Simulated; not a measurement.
# Cs started on a Ca site in perovskite CsCaF3, 135 atoms, charge 0, part 2 of 2

unnamed code, PAW. Earlier steps stand in the parts before.

## 3. HSE06 on the final geometry

in.yaml

```yaml
crystal:
  lattice:
    - [13.483242, 0.000000, 0.000000]
    - [0.000000, 13.483242, 0.000000]
    - [0.000000, 0.000000, 13.483242]
  atoms:
    - { symbol: Cs, position: [0.999285, 0.999198, 0.000688] }
    - { symbol: Cs, position: [0.000350, 0.999679, 0.333629] }
    - { symbol: Cs, position: [0.999646, 0.000117, 0.666045] }
    - { symbol: Cs, position: [0.999864, 0.333772, 0.000060] }
    - { symbol: Cs, position: [0.001134, 0.332140, 0.332011] }
    - { symbol: Cs, position: [0.999128, 0.332424, 0.667782] }
    - { symbol: Cs, position: [0.999395, 0.666543, 0.000518] }
    - { symbol: Cs, position: [0.999119, 0.667939, 0.332238] }
    - { symbol: Cs, position: [0.997778, 0.668083, 0.668290] }
    - { symbol: Cs, position: [0.333891, 0.000130, 0.000316] }
    - { symbol: Cs, position: [0.332431, 0.997918, 0.331997] }
    - { symbol: Cs, position: [0.331963, 0.999849, 0.668001] }
    - { symbol: Cs, position: [0.332133, 0.332439, 0.000871] }
    - { symbol: Cs, position: [0.334858, 0.329530, 0.327069] }
    - { symbol: Cs, position: [0.324426, 0.331313, 0.675461] }
    - { symbol: Cs, position: [0.331605, 0.668097, 0.002165] }
    - { symbol: Cs, position: [0.335228, 0.667288, 0.333975] }
    - { symbol: Cs, position: [0.326820, 0.677303, 0.672683] }
    - { symbol: Cs, position: [0.666271, 0.999670, 0.999621] }
    - { symbol: Cs, position: [0.668155, 0.997465, 0.331778] }
    - { symbol: Cs, position: [0.667919, 0.997889, 0.667540] }
    - { symbol: Cs, position: [0.667928, 0.332134, 0.998871] }
    - { symbol: Cs, position: [0.675095, 0.334527, 0.324794] }
    - { symbol: Cs, position: [0.673079, 0.329188, 0.665168] }
    - { symbol: Cs, position: [0.667678, 0.667930, 0.000902] }
    - { symbol: Cs, position: [0.664385, 0.662012, 0.335461] }
    - { symbol: Cs, position: [0.666088, 0.667534, 0.664845] }
    - { symbol: Cs, position: [0.490089, 0.482830, 0.510629], spin: 0.143 }
    - { symbol: Ca, position: [0.166854, 0.165952, 0.166528] }
    - { symbol: Ca, position: [0.168693, 0.168155, 0.499920] }
    - { symbol: Ca, position: [0.165476, 0.166241, 0.834478] }
    - { symbol: Ca, position: [0.167202, 0.500033, 0.167834] }
    - { symbol: Ca, position: [0.159393, 0.502259, 0.501664] }
    - { symbol: Ca, position: [0.164590, 0.500885, 0.835330] }
    - { symbol: Ca, position: [0.166389, 0.833155, 0.167412] }
    - { symbol: Ca, position: [0.164707, 0.834590, 0.500395] }
    - { symbol: Ca, position: [0.164992, 0.834652, 0.834935] }
    - { symbol: Ca, position: [0.500982, 0.164753, 0.165077] }
    - { symbol: Ca, position: [0.501888, 0.155867, 0.498088] }
    - { symbol: Ca, position: [0.500009, 0.168151, 0.831282] }
    - { symbol: Ca, position: [0.501047, 0.498602, 0.162315] }
    - { symbol: Ca, position: [0.498251, 0.502271, 0.840664] }
    - { symbol: Ca, position: [0.500161, 0.832822, 0.166929] }
    - { symbol: Ca, position: [0.498928, 0.833794, 0.501026] }
    - { symbol: Ca, position: [0.499495, 0.834543, 0.835250] }
    - { symbol: Ca, position: [0.834388, 0.165540, 0.165560] }
    - { symbol: Ca, position: [0.834920, 0.164696, 0.498945] }
    - { symbol: Ca, position: [0.833447, 0.165910, 0.833121] }
    - { symbol: Ca, position: [0.834922, 0.500022, 0.165026] }
    - { symbol: Ca, position: [0.837784, 0.498585, 0.498815] }
    - { symbol: Ca, position: [0.832029, 0.500010, 0.832686] }
    - { symbol: Ca, position: [0.833079, 0.832569, 0.166860] }
    - { symbol: Ca, position: [0.833033, 0.832791, 0.499757] }
    - { symbol: Ca, position: [0.832529, 0.833152, 0.833568] }
    - { symbol: F, position: [0.166631, 0.166703, 0.000329] }
    - { symbol: F, position: [0.168521, 0.167753, 0.333288] }
    - { symbol: F, position: [0.167822, 0.168330, 0.667283] }
    - { symbol: F, position: [0.164469, 0.500008, 0.001518] }
    - { symbol: F, position: [0.168320, 0.498659, 0.334585] }
    - { symbol: F, position: [0.160125, 0.497743, 0.669252] }
    - { symbol: F, position: [0.165524, 0.833799, 0.001026] }
    - { symbol: F, position: [0.166273, 0.834221, 0.333775] }
    - { symbol: F, position: [0.163877, 0.837128, 0.667923] }
    - { symbol: F, position: [0.500160, 0.167605, 0.997805] }
    - { symbol: F, position: [0.498178, 0.153981, 0.330824] }
    - { symbol: F, position: [0.499274, 0.170653, 0.664384] }
    - { symbol: F, position: [0.500914, 0.494585, 0.000969] }
    - { symbol: F, position: [0.504628, 0.495013, 0.321062], spin: 0.143 }
    - { symbol: F, position: [0.486333, 0.538202, 0.685493], spin: 0.143 }
    - { symbol: F, position: [0.499858, 0.837894, 0.001116] }
    - { symbol: F, position: [0.499105, 0.835803, 0.333386] }
    - { symbol: F, position: [0.499012, 0.832812, 0.668677] }
    - { symbol: F, position: [0.833762, 0.165662, 0.999223] }
    - { symbol: F, position: [0.835360, 0.165694, 0.332156] }
    - { symbol: F, position: [0.833942, 0.166655, 0.666317] }
    - { symbol: F, position: [0.833674, 0.499569, 0.998794] }
    - { symbol: F, position: [0.838540, 0.499063, 0.331215] }
    - { symbol: F, position: [0.834482, 0.498622, 0.666313] }
    - { symbol: F, position: [0.832947, 0.833382, 0.000107] }
    - { symbol: F, position: [0.833224, 0.832554, 0.333185] }
    - { symbol: F, position: [0.833014, 0.833231, 0.666888] }
    - { symbol: F, position: [0.000730, 0.165704, 0.166209] }
    - { symbol: F, position: [0.002171, 0.167527, 0.499785] }
    - { symbol: F, position: [0.999627, 0.166659, 0.833307] }
    - { symbol: F, position: [0.001119, 0.499559, 0.166031] }
    - { symbol: F, position: [0.999075, 0.494707, 0.499330] }
    - { symbol: F, position: [0.998356, 0.500004, 0.835299] }
    - { symbol: F, position: [0.999834, 0.833390, 0.166978] }
    - { symbol: F, position: [0.998852, 0.837789, 0.500029] }
    - { symbol: F, position: [0.998900, 0.833793, 0.834439] }
    - { symbol: F, position: [0.333639, 0.166708, 0.166021] }
    - { symbol: F, position: [0.335618, 0.170919, 0.500708] }
    - { symbol: F, position: [0.332663, 0.168335, 0.832163] }
    - { symbol: F, position: [0.333530, 0.498651, 0.165014] }
    - { symbol: F, position: [0.314741, 0.537213, 0.513337], spin: 0.143 }
    - { symbol: F, position: [0.330669, 0.497660, 0.839985] }
    - { symbol: F, position: [0.333053, 0.833251, 0.166943] }
    - { symbol: F, position: [0.331275, 0.832832, 0.500934] }
    - { symbol: F, position: [0.331987, 0.837047, 0.835948] }
    - { symbol: F, position: [0.667784, 0.165638, 0.164567] }
    - { symbol: F, position: [0.669196, 0.153613, 0.501784] }
    - { symbol: F, position: [0.666666, 0.167802, 0.831441] }
    - { symbol: F, position: [0.668663, 0.499147, 0.162009] }
    - { symbol: F, position: [0.679107, 0.495101, 0.493560], spin: 0.143 }
    - { symbol: F, position: [0.665293, 0.498592, 0.831466] }
    - { symbol: F, position: [0.666746, 0.832601, 0.166659] }
    - { symbol: F, position: [0.666571, 0.835815, 0.500898] }
    - { symbol: F, position: [0.666151, 0.834143, 0.833627] }
    - { symbol: F, position: [0.166954, 0.999768, 0.166995] }
    - { symbol: F, position: [0.168418, 0.001737, 0.500263] }
    - { symbol: F, position: [0.165456, 0.000695, 0.834513] }
    - { symbol: F, position: [0.167844, 0.332776, 0.167424] }
    - { symbol: F, position: [0.173789, 0.335382, 0.501065] }
    - { symbol: F, position: [0.165870, 0.333181, 0.834023] }
    - { symbol: F, position: [0.166702, 0.666646, 0.167891] }
    - { symbol: F, position: [0.150564, 0.669517, 0.500847] }
    - { symbol: F, position: [0.164775, 0.667815, 0.835114] }
    - { symbol: F, position: [0.500357, 0.998936, 0.163170] }
    - { symbol: F, position: [0.495857, 0.995786, 0.503976] }
    - { symbol: F, position: [0.499677, 0.001715, 0.831611] }
    - { symbol: F, position: [0.499999, 0.330809, 0.163978] }
    - { symbol: F, position: [0.528762, 0.311883, 0.472332], spin: 0.143 }
    - { symbol: F, position: [0.498880, 0.335411, 0.825921] }
    - { symbol: F, position: [0.499827, 0.666176, 0.163986] }
    - { symbol: F, position: [0.504481, 0.674137, 0.495444], spin: 0.143 }
    - { symbol: F, position: [0.499165, 0.669514, 0.849731] }
    - { symbol: F, position: [0.833752, 0.999247, 0.166224] }
    - { symbol: F, position: [0.836904, 0.998886, 0.499550] }
    - { symbol: F, position: [0.832907, 0.999745, 0.832996] }
    - { symbol: F, position: [0.836476, 0.332551, 0.163388] }
    - { symbol: F, position: [0.836004, 0.330772, 0.500049] }
    - { symbol: F, position: [0.832550, 0.332747, 0.832095] }
    - { symbol: F, position: [0.834536, 0.666305, 0.165396] }
    - { symbol: F, position: [0.835991, 0.666156, 0.500155] }
    - { symbol: F, position: [0.832005, 0.666628, 0.833183] }
  symmetry: { detect: false }
kpoints:
  mp_grid: { grid: [1, 1, 1], shift: [0.25, 0.25, 0.25] }
hamiltonian:
  xc: hse06
magnetization:
  spin_polarized: true
scf:
  occupations: { method: fermi_dirac, width: 0.01 }
output:
  forces: true
  eigenvalues: true
  populations: true
  eigenstates: { kpoints: [[0.25, 0.25, 0.25]], e_range: [-6.0, 6.0], localisation: true }
```

Command:

```
$ dft run in.yaml --threads 11 --pin off --max-ram 112100MiB --runs-dir r --events-out ev --progress --plain --backend cuda --devices 0, --max-vram 75GiB
```

What it wrote:

```text
Pseudopotentials: kind: paw
Functional definition: HSE06
  parameter a = 0.25
  parameter omega = 0.11/bohr
  exchange = pbe_x - a*pbe_x_sr(omega) + a*exact_x_sr(omega)
  correlation = pbe_c
Crystal: 135 atoms, lattice volume = 2451.224 Å³
Basis set: ecut = 420 eV, 47937 PW (Γ), exchange–correlation on 192×192×192 points (8 copies of the dense FFT grid, shifted against one another)
Bands: 676, of which v1, the nominal top of the filled ones, is band 540 counted from 1 (539 counted from 0)
Symmetry: 1 space group operations
k-points: 1
Non-local potential: Cs, projectors of the file, l = 0: 3, l = 1: 2, l = 2: 2, l = 3: 2
Non-local potential: Ca, projectors of the file, l = 0: 3, l = 1: 2, l = 2: 2
Non-local potential: F, projectors of the file, l = 0: 2, l = 1: 2, l = 2: 1
PAW form: soft (Blöchl's): semilocal exchange-correlation on the pseudo side does not see the compensation charge
PAW frozen core: Cs, regenerated for the run's functional, and the local potential with it (the file was generated under x = pbe(κ = 0.804, μ = 0.2195149727645171), c = pbe(β = 0.06672455060314922))
PAW frozen core: Ca, regenerated for the run's functional, and the local potential with it (the file was generated under x = pbe(κ = 0.804, μ = 0.2195149727645171), c = pbe(β = 0.06672455060314922))
PAW frozen core: F, regenerated for the run's functional, and the local potential with it (the file was generated under x = pbe(κ = 0.804, μ = 0.2195149727645171), c = pbe(β = 0.06672455060314922))
PAW one-centre angular grid: Cs, 194 points (default); XC on 96 Gauss nodes
PAW one-centre angular grid: Ca, 110 points (default); XC on 64 Gauss nodes
PAW one-centre angular grid: F, 110 points (default); XC on 64 Gauss nodes
Initial density: superposition of atomic densities (chi_scale 0.1, normalization cell, long waves kept (reshape's long-wave potential 0.09 eV rms))
Starting moments: Σ|m| = 1.001 μB on 7 of 135 sites
Initial wavefunctions: pseudopotential atomic-orbital guess
Functional: x = pbe(κ = 0.804, μ = 0.2195149727645171), c = pbe(β = 0.06672455060314922), warm-up for x = pbe(κ = 0.804, μ = 0.2195149727645171) + 0.25 (exact − pbe) at short range (hse, ω = 0.20786987370883472 Å⁻¹), c = pbe(β = 0.06672455060314922); HSE06 as pw.x's `hse` composes it (authors' and Libxc's form: `xc: wpbeh`)
iter 1 solved again at ethr=5.95e-2 eV; its pass at ethr=1.00e-1 eV (dr2=6.42e2 eV) is discarded
SCF iter   1: F=—  HF=-271889.707299 eV  |F-HF|=—  |Δ(HF+E_count)|=         —  Δρ=8.52e-2 (↑8.49e-2 ↓8.52e-2)  dr2=6.46e2  dr2_m=1.06e-1  M=0.901 μB ∫|m|=1.049 μB  β_m=0.30  ethr=5.95e-2  ⟨swp⟩=3.0  Hψ=7952  notcnv=0
preconditioner: auto → none  [insulator: Δε(μ)=0.051 eV  Ē_g=14.737 eV  σ=0.010 eV  W_gap=0.85  n_scr=586 (ndim 8)  ℏωp=24.0 eV  f_vac=0.000  D(μ)=18.45/eV (n_scr^D=80)]
[... 7 lines of SCF cycles left out ...]
spin-set hold released at iteration 6 (site moments contracting): the magnetisation degrees of freedom join the quasi-Newton model from the next iteration; the mixer history was flushed
SCF iter   7: F=—  HF=-271729.655516 eV  |F-HF|=—  |Δ(HF+E_count)|=   4.18e-2  Δρ=2.69e-3 (↑1.06e-3 ↓2.69e-3)  dr2=2.21e-1  dr2_m=3.22e-2  M=1.000 μB ∫|m|=1.088 μB  β_m=0.28  ethr=2.26e-5  ⟨swp⟩=11.5  Hψ=3763  notcnv=0  defer=14
[... 8 lines left out ...]
SCF 1 stopped early in 15 iterations: F = -271729.699279 eV  dr2 = 1.45e-6
Initial density: handed on by an earlier stage of this run
Starting moments: Σ|m| = 1.001 μB on 7 of 135 sites; this step starts from the density that it was given
Initial wavefunctions: those handed on with the density
Functional: x = pbe(κ = 0.804, μ = 0.2195149727645171) + 0.25 (exact − pbe) at short range (hse, ω = 0.20786987370883472 Å⁻¹), c = pbe(β = 0.06672455060314922); HSE06 as pw.x's `hse` composes it (authors' and Libxc's form: `xc: wpbeh`)
Exchange kernel: α = 0.2500, screened, ω = 0.2079 Å⁻¹, Wigner–Seitz truncation, v(0) = 1009.8164 eV·Å³, q-mesh 1×1×1, nearest image of the exchange supercell L = 13.48 Å, pair-density grid 72×72×72, without the augmentation charges, whose exchange is taken in its separable form (sized by the pseudopotential files, 90×90×90 at the most)
Frozen-core exchange: fock
[... 1 line left out ...]
preconditioner: auto → none  [insulator: Δε(μ)=1.215 eV  Ē_g=19.436 eV  σ=0.010 eV  W_gap=1.00  n_scr=586 (ndim 8)  ℏωp=24.0 eV  f_vac=0.028  D(μ)=0.00/eV (n_scr^D=0)]
[... from here the SCF cycle lines were not kept, up to the last twenty ...]
[... 4 lines left out ...]
SCF 2 stopped early in 7 iterations: F = -271876.375155 eV  dr2 = 3.98e-5
  Residual-converged pass: ⟨swp⟩=3.0  Hψ=2921  notcnv=0  max |occ|·‖R‖ = 5.4e-6 eV (tolerance 6.7e-6 eV)  dr2=3.98e-5  dr2_m=6.64e-6  dr2_onsite=3.96e-6  max |Δocc| = 0.0e0
hybrid outer 1: dexx = +4.027e-1 eV, tail = 5.88e-4 eV
SCF iter   1: F=—  HF=-271876.374590 eV  |F-HF|=—  |Δ(HF+E_count)|=         —  Δρ=2.54e-5 (↑1.86e-5 ↓2.54e-5)  dr2=1.48e-5  dr2_m=3.07e-6  M=1.000 μB ∫|m|=1.157 μB  β_m=0.30  ethr=2.72e-7  ⟨swp⟩=16.0  Hψ=4080  notcnv=0
preconditioner: auto → none  [insulator: Δε(μ)=1.225 eV  Ē_g=19.303 eV  σ=0.010 eV  W_gap=1.00  n_scr=586 (ndim 8)  ℏωp=24.0 eV  f_vac=0.034  D(μ)=0.00/eV (n_scr^D=0)]
SCF iter   2: F=—  HF=-271876.374597 eV  |F-HF|=—  |Δ(HF+E_count)|=   7.34e-6  Δρ=1.51e-5 (↑1.51e-5 ↓1.33e-5)  dr2=6.70e-6  dr2_m=7.96e-7  M=1.000 μB ∫|m|=1.157 μB  β_m=0.32  ethr=1.34e-9  ⟨swp⟩=8.0  Hψ=4141  notcnv=0  defer=36
[... 6 lines of SCF cycles left out ...]
SCF iter   9: F=—  HF=-271876.374600 eV  |F-HF|=—  |Δ(HF+E_count)|=  1.75e-10  Δρ=1.70e-7 (↑6.75e-8 ↓1.70e-7)  dr2=9.83e-10  dr2_m=1.46e-10  M=1.000 μB ∫|m|=1.157 μB  β_m=0.58  ethr=5.47e-12 (applied; sched 1.00e-12)  ⟨swp⟩=10.5  Hψ=2650  notcnv=0
SCF iter  10: F=-271876.374600 eV  HF=-271876.374600 eV  |F-HF|=0.00e0  |Δ(HF+E_count)|=  2.33e-10  Δρ=4.49e-8 (↑3.29e-8 ↓4.49e-8)  dr2=5.91e-11  dr2_m=1.32e-11  M=1.000 μB ∫|m|=1.157 μB  ethr=5.47e-12 (applied; sched 1.00e-12)  ⟨swp⟩=11.5  Hψ=2685  notcnv=0
SCF 3 converged in 10 iterations: F = -271876.374600 eV  dr2 = 5.91e-11
  Residual-converged pass: ⟨swp⟩=3.0  Hψ=2568  notcnv=0  max |occ|·‖R‖ = 2.6e-7 eV (tolerance 2.7e-7 eV)  dr2=7.39e-11  dr2_m=1.41e-11  dr2_onsite=9.05e-12  max |Δocc| = 0.0e0
hybrid outer 2: dexx = +8.221e-6 eV, tail = 1.29e-7 eV, Δε = 7.86e-3 eV (about 1.32e-4 eV left of the loop's levels), ΔF = 9.67e-3 eV/Å (tail 7.51e-4)
NSCF: frozen V_eff on 1 k-points
this state was not tested for a lower state beside it, because the functional holds exact exchange (a hybrid, or Hartree-Fock), whose exchange loop this test does not read (fock_operator); the stability check (scf.self_checks: high) cannot read this state: a pseudopotential is PAW: the check reads norm-conserving sets alone
hybrid SCF converged: 2 outer / 17 inner (+15 warm-up), last move |dexx| = 8.22e-6 eV, tail = 1.29e-7 eV
Magnetization: 1.0000 μB (540.0000 up, 539.0000 down)
Absolute magnetization: 1.1557 μB (∫|ρ↑−ρ↓|, with the PAW one-centre terms)
Spin contamination: 0.0035 ħ² per cell (⟨S²⟩ above its minimum at these occupations)
Per-site moments (μB) at R_I (Å): [(7.06256958126417e-8, 1.3020324587130192), (-2.8969951224715864e-7, 1.2912518510928743), (-3.851919337576569e-8, 1.2869466913689984), (6.358493590019809e-7, 1.2849308630336789), (-2.1716571587275044e-6, 1.2960480944653026), (-1.4636898679481397e-6, 1.2834783717862321), (-1.210790949000556e-8, 1.2967946011229374), (1.837664992496031e-5, 1.260551785698953), (9.7092 [...]
Free energy (F): -271876.374600 eV
Harris-Foulkes:  -271876.374600 eV  (|F-HF|=0.00e0)
Internal energy: -271876.374600 eV  (E = F + TS)
E sigma→0 (E₀):  -271876.374600 eV
Fermi energy:    2.694185 eV
--- Per-component energies (eV) ---
  E_band       = -8549.568224
  E_kinetic    = 28257.568527
  E_local      = -77016.065416  (includes V_loc(G=0)·N_el)
  E_nonlocal   = 8324.300656
  E_hartree    = 29121.045483
  E_xc         = -12030.294277
  E_vxc        = -13065.993071  (∫ρ·V_xc dr)
  E_exx        = -3372.636916  (= α·E_x^exact, valence–valence)
  E_paw        = -180235.959412  (= ΣΔE_a)
  E_vpaw       = -6546.368015  (= ΣTr[D̂ρ^β])
  E_aug_tail   = 0.166760  (compensation charges beyond the density's cutoff)
  E_ewald      = -64913.677693
  E_core_change = -10.822307  (= ΣΔE_core)
  E_smearing   = -0.000000  (= −TS)
  E_closure    = -0.000006  (closes the sum)
  Σ components = -271876.374600   (vs F -271876.374600, Δ=0.00e0)
--- Forces (eV/Å), atoms counted from 1 ---
  atom   1  Cs     0.00092149     0.00079254    -0.00095157
  atom   2  Cs     0.00158951     0.00013891    -0.00349063
[... 23 atoms left out ...]
  atom  26  Cs     0.00987738     0.00734385    -0.01004914
  atom  27  Cs     0.01331256     0.00095356     0.00430702
  atom  28  Cs    -0.03136404    -0.13603054     0.03437471
[... 10 atoms left out ...]
  atom  39  Ca    -0.00291609    -0.12294186     0.00317300
[... 28 atoms left out ...]
  atom  68  F     -0.01200967    -0.02694673     0.08357563
  atom  69  F     -0.00692330    -0.07425821    -0.22195952
[... 25 atoms left out ...]
  atom  95  F      0.21600152    -0.07129288     0.00827296
[... 8 atoms left out ...]
  atom 104  F     -0.08316152    -0.02759596     0.01703014
[... 17 atoms left out ...]
  atom 122  F     -0.07489510     0.42051319     0.07185589
[... 2 atoms left out ...]
  atom 125  F     -0.03661985    -0.17735060     0.03758605
[... 10 atoms left out ...]
  max |Σ_I F_I| component: 4.11e-4 eV/Å
--- Band table (eV) ---
  k-point 0 ↑: bands = [... 527 lower levels ..., "1.2537", "1.2564", "1.2604", "1.2669", "1.2724", "1.2786", "1.2823", "1.2893", "1.3003", "1.3084", "1.4699", "1.6301", "1.7804", "10.9340", "11.4105", "11.5114", "11.6526", "11.6618", "11.7187", "11.8955", "11.9095", "12.0360", "12.1000", "12.1270", ... 125 higher levels ...]
[... 1 line left out ...]
--- Löwdin populations: 135 sites ---
  site symbol       q [e]    m [muB]
     0     Cs      8.0956    -0.0000
     1     Cs      8.0962    -0.0000
[... 23 atoms left out ...]
    25     Cs      8.0960    -0.0002
    26     Cs      8.0948    -0.0003
    27     Cs      7.7746     0.3373
[... 39 atoms left out ...]
    67      F      7.7631     0.0604
    68      F      7.7144     0.1285
[... 25 atoms left out ...]
    94      F      7.7163     0.1260
[... 8 atoms left out ...]
   103      F      7.7621     0.0618
[... 17 atoms left out ...]
   121      F      7.6613     0.1986
[... 2 atoms left out ...]
   124      F      7.7425     0.0880
[... 10 atoms left out ...]
  spilling = 0.006518 (of n_electrons = 1079.000000)
```

Run time: 3.9 min. Hardware: 1 × NVIDIA H100 80GB HBM3 with 11 threads of AMD EPYC 7R13, shared host; peak host memory 10 GiB.

Spacing of the frontier levels at the single k point (¼, ¼, ¼): 1.22 eV (2.082 to 3.306 eV).

Frontier states and how far they spread:

```
level (eV)  spin  filling  atoms sharing it  main element  its share  largest atom
     -0.45    up     1.00               7.6             F       0.79   Cs28 (0.19)
     -0.30    up     1.00               7.6             F       0.74   Cs28 (0.23)
     -0.12  down     1.00               6.7             F       0.78   F125 (0.26)
      0.00  down     1.00               6.3             F       0.77   Cs28 (0.20)
      1.22  down     0.00               5.6             F       0.66   Cs28 (0.31)
```

On these atoms HSE06 leaves forces up to 0.43 eV/Å (on F122), as they were relaxed at another level of theory (and may have been on other k points).

Where the spin sits (Löwdin, μB): Cs28 +0.34, F122 +0.20, F69 +0.13, F95 +0.13, F125 +0.09, F104 +0.06.

## 4. What came out

The summary covers parts 1 to 2.

| level | time | top filled to lowest empty (eV) | moment (μB) |
| --- | --- | --- | --- |
| PBEsol, relaxation | 45 s (GPU) | 0.40 | 1.00 |
| HSE06 | 3.9 min (GPU) | 1.22 | 1.00 |

```
            quantity                              value
          relaxation  11 recorded steps, 2.50 eV gained
       largest shift                       0.62 Å (F69)
largest local moment                     +0.34 μB on Cs
```

**In words.** Relaxation gains 2.50 eV, with shifts up to 0.62 Å (F69). At the same k points, PBEsol gives a spacing 0.82 eV smaller than the 1.22 eV of HSE06. In a defect cell this spacing can involve defect levels, so it need not be the gap.
